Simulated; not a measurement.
Debugging an atomisation energy of CHBClN, SMILES N#CBCl (the DFT code, driven from Python).

`tae.py`:
```python
# -*- coding: utf-8 -*-
"""Atomisation energy of CHBClN at the given geometry."""

from collections import Counter

import dft as az

BASIS_SET = "pcseg-2"
FUNCTIONAL = "cam_b3lyp"
KMESH = (2, 2, 2)


def energy(molecule, charge=0, unpaired=0):
    calc = (
        molecule.calculation()
        .basis(gaussian=BASIS_SET)
        .functional(FUNCTIONAL)
        .kpoints(*KMESH)
    )
    if charge:
        calc = calc.charge(charge)
    if unpaired:
        calc = calc.spin("collinear", total=unpaired)
    report = calc.run(threads=1).report
    if report["published_state_doubts"]:
        print("  doubts:", report["published_state_doubts"])
    return report["free_energy_ev"]

system = (
    az.Crystal.molecule()
    .atom("N", (1.1011, -1.4565, 1.2445))
    .atom("C", (0.5175, -0.6143, 0.5867))
    .atom("B", (-0.2161, 0.4505, -0.2816))
    .atom("Cl", (-1.6256, 0.0181, -1.2207))
    .atom("H", (0.2731, 1.5286, -0.3703))
)

# unpaired electrons of the ground-state atoms
unpaired = {"N": 3, "C": 2, "B": 1, "Cl": 1, "H": 1}
counts = Counter(site.symbol for site in system.cartesian_sites)
atom_energy = {s: energy(az.Crystal.molecule().atom(s, (0, 0, 0)), 0, unpaired[s]) for s in counts}
whole = energy(system, 0, 0)
for s, e in atom_energy.items():
    print(f"{s:2s} x{counts[s]}  {e:14.5f} eV")
print(f"CHBClN: {whole:.5f} eV")
split = sum(counts[s] * e for s, e in atom_energy.items()) - whole
print(f"atomisation energy (no zero-point term): {96.485332 * split:.1f} kJ/mol, {split / sum(counts.values()):.3f} eV an atom")
```

Running `python tae.py` prints:
```text
Traceback (most recent call last):
  File "tae.py", line 41, in <module>
    atom_energy = {s: energy(az.Crystal.molecule().atom(s, (0, 0, 0)), 0, unpaired[s]) for s in counts}
                      ~~~~~~^^^^^^^^^^^^^^^^^^^^^^^^^^^^^^^^^^^^^^^^^^^^^^^^^^^^^^^^^^
  File "tae.py", line 24, in energy
    report = calc.run(threads=1).report
             ~~~~~~~~^^^^^^^^^^^
  ...
dft.RefusalError: invalid value for `basis.gaussian`: such a run doesn't read kpoints; remove what it names
```
(Library frames cut from the traceback.)

Find the fault and give the corrected script.

The fault: a molecule in a Gaussian basis takes no k-points. The correction:

```diff
--- before
+++ after
@@ -9,3 +9,2 @@
 FUNCTIONAL = "cam_b3lyp"
-KMESH = (2, 2, 2)
 
@@ -17,3 +16,2 @@
         .functional(FUNCTIONAL)
-        .kpoints(*KMESH)
     )
```

After the fix:

`python tae.py` gives:
```text
N  x1     -1485.25475 eV
C  x1     -1029.59018 eV
B  x1      -670.50628 eV
Cl x1    -12522.04507 eV
H  x1       -13.57911 eV
CHBClN: -15742.68535 eV
atomisation energy (no zero-point term): 2094.7 kJ/mol, 4.342 eV an atom
```

Total energies depend on the basis set; only differences at equal settings carry meaning. The geometry is a force-field or estimated start, not a minimum of this method, and the basis set is short of its limit. All parts are taken at fixed geometry, without zero-point energy. Run time: 4.5 s on 1 thread of Arm Neoverse V1, with other jobs on the host, peak memory 0.3 GiB.
